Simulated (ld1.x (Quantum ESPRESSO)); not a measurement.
# An RRKJ potential for bromine, from input to tests

Aim: build the potential from the settings below, then test how well it stands in for the atom: other configurations, scattering, ghost states and the plane-wave cutoff that it needs.

Method: ld1.x (Quantum ESPRESSO) 7.5, PBE, scalar-relativistic.

## (1) Settings

The settings as typed:

* element: bromine (Br, Z = 35)
* type: norm-conserving RRKJ (Kleinman–Bylander form)
* frozen core: [Ne]
* valence charge: 25
* reference configuration: 3s2 3p6 3d10 4s2 4p5
* partial waves: 3s (bound): rc 0.80 bohr; 3p (bound): rc 0.50 bohr; 3d (bound): rc 0.80 bohr
* occupied shells without a wave: 4p, 4s
* local potential: all-electron potential smoothed inside 0.50 bohr (lloc = -1)
* core correction: Bessel-smoothed model core inside 0.25 bohr

The nodes and maxima of the atom's own shells, from an earlier all-electron run, set the scale for the radii.

All-electron outer shells of the reference configuration (PBE, scalar-relativistic, ld1.x):

| shell | level (eV) | outermost node (bohr) | outermost maximum (bohr) |
| --- | --- | --- | --- |
| 2s | -1733.10 | 0.06 | 0.16 |
| 2p | -1528.56 | – | 0.13 |
| 3s | -238.08 | 0.23 | 0.48 |
| 3p | -173.49 | 0.21 | 0.48 |
| 3d | -66.72 | – | 0.43 |
| 4s | -20.13 | 0.67 | 1.41 |
| 4p | -7.86 | 0.70 | 1.66 |

## (2) Generating the potential

Br.in

```
 &input
   title='Br', zed=35., rel=1, dft='PBE', iswitch=3,
   config='[Ar] 3d10 4s2 4p5',
   nld=3, rlderiv=0.90, eminld=-19.0, emaxld=5.0, deld=0.04
 /
 &inputp
   pseudotype=2, tm=.false., lloc=-1, rcloc=0.50,
   nlcc=.true., new_core_ps=.true., rcore=0.25,
   file_pseudopw='Br.UPF', file_wfcaegen='ae.wfc', file_wfcncgen='nc.wfc', file_beta='beta', file_chi='chi'
 /
3
3S  1  0   2.00   0.00  0.80  0.80  0.0
3P  2  1   6.00   0.00  0.50  0.50  0.0
3D  3  2  10.00   0.00  0.80  0.80  0.0
 &test
   configts(1)='3s2 3p6 3d10 4s2 4p5'
 /
```

Command:

```
$ ld1.x < Br.in > Br.out
```

Output in Br.out (without the banner and most projector matrices):

```text
     Program LD1 v.7.5
     --------------------------- All-electron run ----------------------------

     Br
     scalar relativistic calculation

     atomic number is 35.00
     dft =PBE   lsd =0 sic =0 latt =0  beta=0.20 tr2=1.0E-14
     Exchange-correlation= PBE
                           (   1   4   3   4   0   0   0)
     mesh =1213 r(mesh) =  98.95369 a.u. xmin = -7.00 dx = 0.01250
     1 Ry =  13.60569312 eV, c = 137.03599908

     n l     nl                  e(Ry)          e(Ha)          e(eV)
     1 0     1S 1( 2.00)      -978.8645      -489.4322    -13318.1300
     2 0     2S 1( 2.00)      -127.3806       -63.6903     -1733.1013
     2 1     2P 1( 6.00)      -112.3470       -56.1735     -1528.5587
     3 0     3S 1( 2.00)       -17.4982        -8.7491      -238.0753
     3 1     3P 1( 6.00)       -12.7514        -6.3757      -173.4923
     3 2     3D 1(10.00)        -4.9037        -2.4519       -66.7184
     4 0     4S 1( 2.00)        -1.4798        -0.7399       -20.1342
     4 1     4P 1( 5.00)        -0.5777        -0.2888        -7.8596

     final scf error:  9.2E-15 reached in  38 iterations

     Etot =   -5212.829535 Ry,   -2606.414768 Ha,  -70924.158959 eV

     Ekin =    5325.613312 Ry,    2662.806656 Ha,   72458.660419 eV
     Encl =  -12569.667307 Ry,   -6284.833654 Ha, -171019.036043 eV
     Eh   =    2215.406330 Ry,    1107.703165 Ha,   30142.138670 eV
     Exc  =    -184.181870 Ry,     -92.090935 Ha,   -2505.922004 eV

     normalization and overlap integrals

     s(1S/1S) =  1.000000  <r> =   0.0427  <r2> =    0.0025  r(max) =   0.0279
     s(2S/2S) =  1.000000  <r> =   0.1895  <r2> =    0.0424  r(max) =   0.1584
     s(2P/2P) =  1.000000  <r> =   0.1654  <r2> =    0.0335  r(max) =   0.1280
     s(3S/3S) =  1.000000  <r> =   0.5514  <r2> =    0.3498  r(max) =   0.4817
     s(3P/3P) =  1.000000  <r> =   0.5641  <r2> =    0.3728  r(max) =   0.4817
     s(3D/3D) =  1.000000  <r> =   0.5904  <r2> =    0.4326  r(max) =   0.4305
     s(4S/4S) =  1.000000  <r> =   1.6749  <r2> =    3.2214  r(max) =   1.4115
     s(4P/4P) =  1.000000  <r> =   2.1055  <r2> =    5.2358  r(max) =   1.6606

     ------------------------ End of All-electron run ------------------------

     --------------------- Generating NC pseudopotential ---------------------

      Generating local potential from pseudized AE potential:
      Matching radius rcloc =   0.5000

      Local pseudo, rcloc= 0.494 Estimated cut-off energy=    99.09 Ry

      Computing core charge for nlcc:

       r > 0.25 : true rho core
      Core charge pseudized with two Bessel functions
      Integrated core pseudo-charge :  14.84

      Wfc   3S  rcut= 0.794  Estimated cut-off energy=      209.16 Ry
      This function has    0 nodes for 0 < r <    0.794

      Wfc   3P  rcut= 0.494  Estimated cut-off energy=      713.27 Ry
      This function has    0 nodes for 0 < r <    0.494

      Wfc   3D  rcut= 0.794  Estimated cut-off energy=      372.62 Ry
      This function has    0 nodes for 0 < r <    0.794

     ------------------- End of pseudopotential generation -------------------

     [... the all-electron block is printed once more ...]


     Computing logarithmic derivative in   0.89442
     Computing logarithmic derivative in   0.89442
     Computing the partial wave expansion
     R is outside the sphere for l=    0 j= 0.00
     R is outside the sphere for l=    1 j= 0.00
     R is outside the sphere for l=    2 j= 0.00

     ---------------------- Testing the pseudopotential ----------------------

     Br
     scalar relativistic calculation

     atomic number is 35.00   valence charge is 25.00
     dft =PBE   lsd =0 sic =0 latt =0  beta=0.20 tr2=1.0E-14
     mesh =1213 r(mesh) =  98.95369 xmin = -7.00 dx = 0.01250

     n l     nl             e AE (Ry)        e PS (Ry)    De AE-PS (Ry)
     1 0     3S   1( 2.00)      -17.49821      -17.49819       -0.00002
     2 1     3P   1( 6.00)      -12.75145      -12.75216        0.00072
     3 2     3D   1(10.00)       -4.90371       -4.90377        0.00006
     2 0     4S   1( 2.00)       -1.47984       -1.72911        0.24927  !
     3 1     4P   1( 5.00)       -0.57767       -0.58356        0.00589  !

     eps = 4.1E-15  iter = 20

     Etot =   -5212.829535 Ry,   -2606.414768 Ha,  -70924.158959 eV
     Etotps =  -901.056010 Ry,    -450.528005 Ha,  -12259.491557 eV

     Ekin =     497.802749 Ry,     248.901375 Ha,    6772.951444 eV
     Encl =   -1995.558120 Ry,    -997.779060 Ha,  -27150.951386 eV
     Ehrt =     685.048393 Ry,     342.524197 Ha,    9320.558213 eV
     Ecxc =    -135.790594 Ry,     -67.895297 Ha,   -1847.525148 eV
     (Ecc =     -65.802028 Ry,     -32.901014 Ha,    -895.282193 eV)
     Epseu=      47.441561 Ry,      23.720781 Ha,     645.475321 eV

     ---------------------- End of pseudopotential test ----------------------
```

It took 4.8 s on 1 thread of Intel Xeon Platinum 8375C at 2.90GHz, shared host. (Generation and the later configuration tests together.)

Partial waves on a coarse radial grid (AE all-electron, PS pseudo):

```
r (bohr)   3d AE   3d PS
   0.040  0.0292  0.0047
   0.080  0.1522  0.0364
   0.120  0.3457  0.1154
   0.160  0.5641  0.2506
   0.200  0.7725  0.4373
   0.240  0.9508  0.6584
   0.280  1.0910  0.8887
   0.320  1.1920  1.1005
   0.360  1.2565  1.2703
   0.400  1.2893  1.3826
   0.440  1.2958  1.4330
   0.480  1.2816  1.4274
   0.520  1.2515  1.3791
   0.560  1.2100  1.3047
   0.600  1.1603  1.2199
   0.640  1.1053  1.1361
   0.680  1.0472  1.0593
   0.720  0.9876  0.9906
   0.760  0.9278  0.9281
   0.800  0.8688  0.8688
   0.840  0.8113  0.8113
   0.880  0.7558  0.7558
   0.920  0.7026  0.7026
   0.960  0.6521  0.6521
   1.000  0.6042  0.6042
   1.040  0.5591  0.5591
```

## (3) Transferability test

Br.test.in

```
 &input
   title='Br', zed=35., rel=1, dft='PBE', iswitch=2,
   config='[Ar] 3d10 4s2 4p5'
 /
 &test
   file_pseudo='Br.UPF', nconf=8,
   configts(1)='3s2 3p6 3d10 4s2 4p5',
   configts(2)='3s2 3p6 3d10 4s2 4p4',
   configts(3)='3s2 3p6 3d10 4s2 4p3',
   configts(4)='3s2 3p6 3d10 4s2 4p2',
   configts(5)='3s2 3p6 3d9 4s2 4p5',
   configts(6)='3s2 3p6 3d10 4s2 4p5.3',
   configts(7)='3s2 3p6 3d10 4s1 4p5',
   configts(8)='3s2 3p6 3d9 4s2 4p6'
 /
```

Command:

```
$ ld1.x < Br.test.in > Br.test.out
```

Br.test.out, the pseudopotential blocks:

```text
     ---------------------- Testing the pseudopotential ----------------------

     Br
     scalar relativistic calculation

     atomic number is 35.00   valence charge is 25.00
     dft =PBE   lsd =0 sic =0 latt =0  beta=0.20 tr2=1.0E-14
     mesh =1213 r(mesh) =  98.95369 xmin = -7.00 dx = 0.01250

     n l     nl             e AE (Ry)        e PS (Ry)    De AE-PS (Ry)
     1 0     3S   1( 2.00)      -17.49821      -17.49819       -0.00002
     2 1     3P   1( 6.00)      -12.75145      -12.75216        0.00072
     3 2     3D   1(10.00)       -4.90371       -4.90377        0.00006
     2 0     4S   1( 2.00)       -1.47984       -1.72911        0.24927  !
     3 1     4P   1( 5.00)       -0.57767       -0.58356        0.00589  !

     eps = 2.9E-15  iter = 26

     Etot =   -5212.829535 Ry,   -2606.414768 Ha,  -70924.158959 eV
     Etotps =  -901.056008 Ry,    -450.528004 Ha,  -12259.491531 eV

     Ekin =     497.802752 Ry,     248.901376 Ha,    6772.951473 eV
     Encl =   -1995.558120 Ry,    -997.779060 Ha,  -27150.951393 eV
     Ehrt =     685.048393 Ry,     342.524196 Ha,    9320.558209 eV
     Ecxc =    -135.790594 Ry,     -67.895297 Ha,   -1847.525148 eV
     (Ecc =     -65.802028 Ry,     -32.901014 Ha,    -895.282193 eV)
     Epseu=      47.441562 Ry,      23.720781 Ha,     645.475328 eV

     ---------------------- End of pseudopotential test ----------------------

     ---------------------- Testing the pseudopotential ----------------------

     Br
     [...]
     n l     nl             e AE (Ry)        e PS (Ry)    De AE-PS (Ry)
     1 0     3S   1( 2.00)      -18.32257      -18.33620        0.01363  !
     2 1     3P   1( 6.00)      -13.57565      -13.59040        0.01476  !
     3 2     3D   1(10.00)       -5.72681       -5.74106        0.01426  !
     2 0     4S   1( 2.00)       -2.23398       -2.51669        0.28271  !
     3 1     4P   1( 4.00)       -1.28406       -1.31267        0.02861  !

     eps = 9.4E-15  iter = 28

     Etot =   -5211.906836 Ry,   -2605.953418 Ha,  -70911.604995 eV
     Etotps =  -900.116290 Ry,    -450.058145 Ha,  -12246.706011 eV
     dEtot_ae =       0.922699 Ry
     dEtot_ps =       0.939718 Ry,   Delta E=      -0.017019 Ry

     [...]
     ---------------------- End of pseudopotential test ----------------------

     ---------------------- Testing the pseudopotential ----------------------

     Br
     [...]
     n l     nl             e AE (Ry)        e PS (Ry)    De AE-PS (Ry)
     1 0     3S   1( 2.00)      -19.27105      -19.29536        0.02430  !
     2 1     3P   1( 6.00)      -14.52376      -14.54967        0.02591  !
     3 2     3D   1(10.00)       -6.67274       -6.69851        0.02577  !
     2 0     4S   1( 2.00)       -3.07502       -3.39938        0.32435  !
     3 1     4P   1( 3.00)       -2.07453       -2.13026        0.05574  !

     eps = 3.4E-15  iter = 22

     Etot =   -5210.233974 Ry,   -2605.116987 Ha,  -70888.844544 eV
     Etotps =  -898.401315 Ry,    -449.200657 Ha,  -12223.372592 eV
     dEtot_ae =       2.595562 Ry
     dEtot_ps =       2.654693 Ry,   Delta E=      -0.059131 Ry

     [...]
     ---------------------- End of pseudopotential test ----------------------

     ---------------------- Testing the pseudopotential ----------------------

     Br
     [...]
     n l     nl             e AE (Ry)        e PS (Ry)    De AE-PS (Ry)
     1 0     3S   1( 2.00)      -20.32406      -20.35495        0.03089  !
     2 1     3P   1( 6.00)      -15.57613      -15.60917        0.03304  !
     3 2     3D   1(10.00)       -7.72172       -7.75524        0.03351  !
     2 0     4S   1( 2.00)       -3.98388       -4.35796        0.37408  !
     3 1     4P   1( 2.00)       -2.93163       -3.01915        0.08753  !

     eps = 7.0E-15  iter = 27

     Etot =   -5207.736308 Ry,   -2603.868154 Ha,  -70854.862071 eV
     Etotps =  -895.832021 Ry,    -447.916010 Ha,  -12188.415561 eV
     dEtot_ae =       5.093227 Ry
     dEtot_ps =       5.223987 Ry,   Delta E=      -0.130760 Ry

     [...]
     ---------------------- End of pseudopotential test ----------------------

     ---------------------- Testing the pseudopotential ----------------------

     Br
     [...]
     n l     nl             e AE (Ry)        e PS (Ry)    De AE-PS (Ry)
     1 0     3S   1( 2.00)      -19.29585      -19.24254       -0.05331  !
     2 1     3P   1( 6.00)      -14.53223      -14.48245       -0.04979  !
     3 2     3D   1( 9.00)       -6.67139       -6.60386       -0.06753  !
     2 0     4S   1( 2.00)       -2.43448       -2.78665        0.35217  !
     3 1     4P   1( 5.00)       -1.41941       -1.43590        0.01649  !

     eps = 6.1E-15  iter = 27

     Etot =   -5207.064048 Ry,   -2603.532024 Ha,  -70845.715513 eV
     Etotps =  -895.318769 Ry,    -447.659385 Ha,  -12181.432420 eV
     dEtot_ae =       5.765487 Ry
     dEtot_ps =       5.737239 Ry,   Delta E=       0.028248 Ry

     [...]
     ---------------------- End of pseudopotential test ----------------------

     ---------------------- Testing the pseudopotential ----------------------

     Br
     [...]
     n l     nl             e AE (Ry)        e PS (Ry)    De AE-PS (Ry)
     1 0     3S   1( 2.00)      -17.28005      -17.27570       -0.00435
     2 1     3P   1( 6.00)      -12.53330      -12.52959       -0.00371
     3 2     3D   1(10.00)       -4.68571       -4.68133       -0.00438
     2 0     4S   1( 2.00)       -1.27532       -1.51646        0.24114  !
     3 1     4P   1( 5.30)       -0.38640       -0.38651        0.00011

     eps = 6.1E-15  iter = 22

     Etot =   -5212.973845 Ry,   -2606.486922 Ha,  -70926.122387 eV
     Etotps =  -901.201230 Ry,    -450.600615 Ha,  -12261.467381 eV
     dEtot_ae =      -0.144309 Ry
     dEtot_ps =      -0.145222 Ry,   Delta E=       0.000913 Ry

     [...]
     ---------------------- End of pseudopotential test ----------------------

     ---------------------- Testing the pseudopotential ----------------------

     Br
     [...]
     n l     nl             e AE (Ry)        e PS (Ry)    De AE-PS (Ry)
     1 0     3S   1( 2.00)      -18.44035      -18.55700        0.11665  !
     2 1     3P   1( 6.00)      -13.69278      -13.80393        0.11116  !
     3 2     3D   1(10.00)       -5.84170       -5.94904        0.10734  !
     2 0     4S   1( 1.00)       -2.29409       -2.63170        0.33762  !
     3 1     4P   1( 5.00)       -1.33246       -1.37480        0.04234  !

     eps = 8.3E-15  iter = 31

     Etot =   -5210.951055 Ry,   -2605.475528 Ha,  -70898.600937 eV
     Etotps =  -898.886619 Ry,    -449.443310 Ha,  -12229.975492 eV
     dEtot_ae =       1.878480 Ry
     dEtot_ps =       2.169389 Ry,   Delta E=      -0.290909 Ry

     [...]
     ---------------------- End of pseudopotential test ----------------------

     ---------------------- Testing the pseudopotential ----------------------

     Br
     [...]
     n l     nl             e AE (Ry)        e PS (Ry)    De AE-PS (Ry)
     1 0     3S   1( 2.00)      -18.43349      -18.37354       -0.05996  !
     2 1     3P   1( 6.00)      -13.67006      -13.61316       -0.05689  !
     3 2     3D   1( 9.00)       -5.81012       -5.73543       -0.07469  !
     2 0     4S   1( 2.00)       -1.64405       -1.96619        0.32214  !
     3 1     4P   1( 6.00)       -0.67360       -0.67359       -0.00001

     eps = 6.5E-15  iter = 21

     Etot =   -5208.102769 Ry,   -2604.051384 Ha,  -70859.848024 eV
     Etotps =  -896.365604 Ry,    -448.182802 Ha,  -12195.675333 eV
     dEtot_ae =       4.726767 Ry
     dEtot_ps =       4.690404 Ry,   Delta E=       0.036363 Ry

     [...]
     ---------------------- End of pseudopotential test ----------------------
```

Excitation and ionisation energies from 3s2 3p6 3d10 4s2 4p5, with the error of the potential. The frozen-core shift comes from a second all-electron run, not shown, with the core orbitals held at their reference shape; it is that run's ΔE less the relaxed one.

| valence configuration | charge | ΔE all-electron (eV) | error AE − PS (meV) | frozen-core shift (meV) |
| --- | --- | --- | --- | --- |
| 3s2 3p6 3d10 4s2 4p4 | +1 | 12.554 | -232 | +0.8 |
| 3s2 3p6 3d10 4s2 4p3 | +2 | 35.314 | -805 | +2.4 |
| 3s2 3p6 3d10 4s2 4p2 | +3 | 69.297 | -1779 | +5.0 |
| 3s2 3p6 3d9 4s2 4p5 | +1 | 78.443 | +384 | -15 |
| 3s2 3p6 3d10 4s2 4p5.3 | -0.3 | -1.963 | +12 | -0.1 |
| 3s2 3p6 3d10 4s1 4p5 | +1 | 25.558 | -3958 | +1.1 |
| 3s2 3p6 3d9 4s2 4p6 | 0 | 64.311 | +495 | -16 |

## (4) Logarithmic derivatives

Taken from the files of the generation run. The phase is arctan(r·u′/u) with u = r·R, unwrapped, with energies in Ry. A pole is an energy at which the radial function vanishes at the test radius. The pseudo phase is shifted by a multiple of π to meet the all-electron one at the reference energy. Levels narrower than the energy grid can be missing from the poles. The last column is the largest difference on the grid between −1 and +1 Ry.

```tsv
channel	radius (bohr)	reference (Ry)	poles AE	poles PS	window around the reference with phases within 0.05 rad (Ry)	largest difference near zero (rad)
s	0.89	-17.50	-14.11	-14.16	below -3.3	0.233
p	0.89	-12.75	-9.10	-9.10	the whole range	0.004
d	0.89	-4.90	-1.43	-1.37	the whole range	0.007
```

Phases (rad) along the scan:

```
E (Ry)    s AE    s PS    p AE    p PS
-19.00  -0.622  -0.626   1.057   1.056
-18.04  -1.079  -1.080   0.971   0.970
-17.08  -1.308  -1.308   0.832   0.830
-16.12  -1.433  -1.434   0.579   0.577
-15.16  -1.512  -1.514   0.097   0.094
-14.20  -1.567  -1.569  -0.567  -0.569
-13.24  -1.607  -1.611  -1.031  -1.032
-12.28  -1.639  -1.644  -1.274  -1.274
-11.32  -1.666  -1.672  -1.410  -1.410
-10.36  -1.689  -1.697  -1.496  -1.496
 -9.40  -1.710  -1.719  -1.556  -1.556
 -8.44  -1.728  -1.741  -1.600  -1.600
 -7.48  -1.746  -1.762  -1.635  -1.636
 -6.52  -1.763  -1.784  -1.664  -1.665
 -5.56  -1.780  -1.807  -1.690  -1.691
 -4.60  -1.798  -1.832  -1.712  -1.714
 -3.64  -1.815  -1.860  -1.734  -1.736
 -2.68  -1.834  -1.894  -1.754  -1.756
 -1.72  -1.853  -1.937  -1.774  -1.776
 -0.76  -1.874  -1.995  -1.794  -1.797
  0.20  -1.897  -2.080  -1.814  -1.818
  1.16  -1.923  -2.226  -1.835  -1.840
  2.12  -1.951  -2.529  -1.857  -1.863
  3.08  -1.983  -3.242  -1.882  -1.889
  4.04  -2.021  -4.068  -1.909  -1.917
  5.00  -2.064  -4.449  -1.938  -1.950
```

## (5) Plane-wave convergence, by spherical Bessel functions

A separate test, outside the generator: the pseudo-atom's Hamiltonian at the reference potential is diagonalised in spherical Bessel functions j_l(qr) that vanish at 20 bohr, with q² up to the cutoff.

Even at 400 Ry an occupied level stays 17 mRy from its reference, so no cutoffs are read. The ghost test is not conclusive.

## (6) Outcome

```
                                                quantity                                value
                                                 cutoffs                       not determined
                                            bound ghosts                       not determined
                       largest miss of a reference level                        3391 meV (4s)
                            largest test error (AE − PS)  -3958 meV, for 3s2 3p6 3d10 4s1 4p5
largest phase difference near zero energy, channels read                            0.233 rad
```

What this shows: Already in the reference configuration the 4s level is off by 3391 meV; it has no partial wave or projector of its own. The worst unpolarised test, 3s2 3p6 3d10 4s1 4p5, is off by 3958 meV on 25.6 eV; by total energies transferability rates as poor. Freezing the core alone would shift it much less, so the error comes from the pseudisation. Even at 400 Ry an occupied level stays 17 mRy from its reference, so no cutoffs are read. Ghosts could not be judged. Near zero energy the largest phase difference among the channels read is 0.23 rad, in the s channel. These are tests on the free atom; a crystal test is still owed.
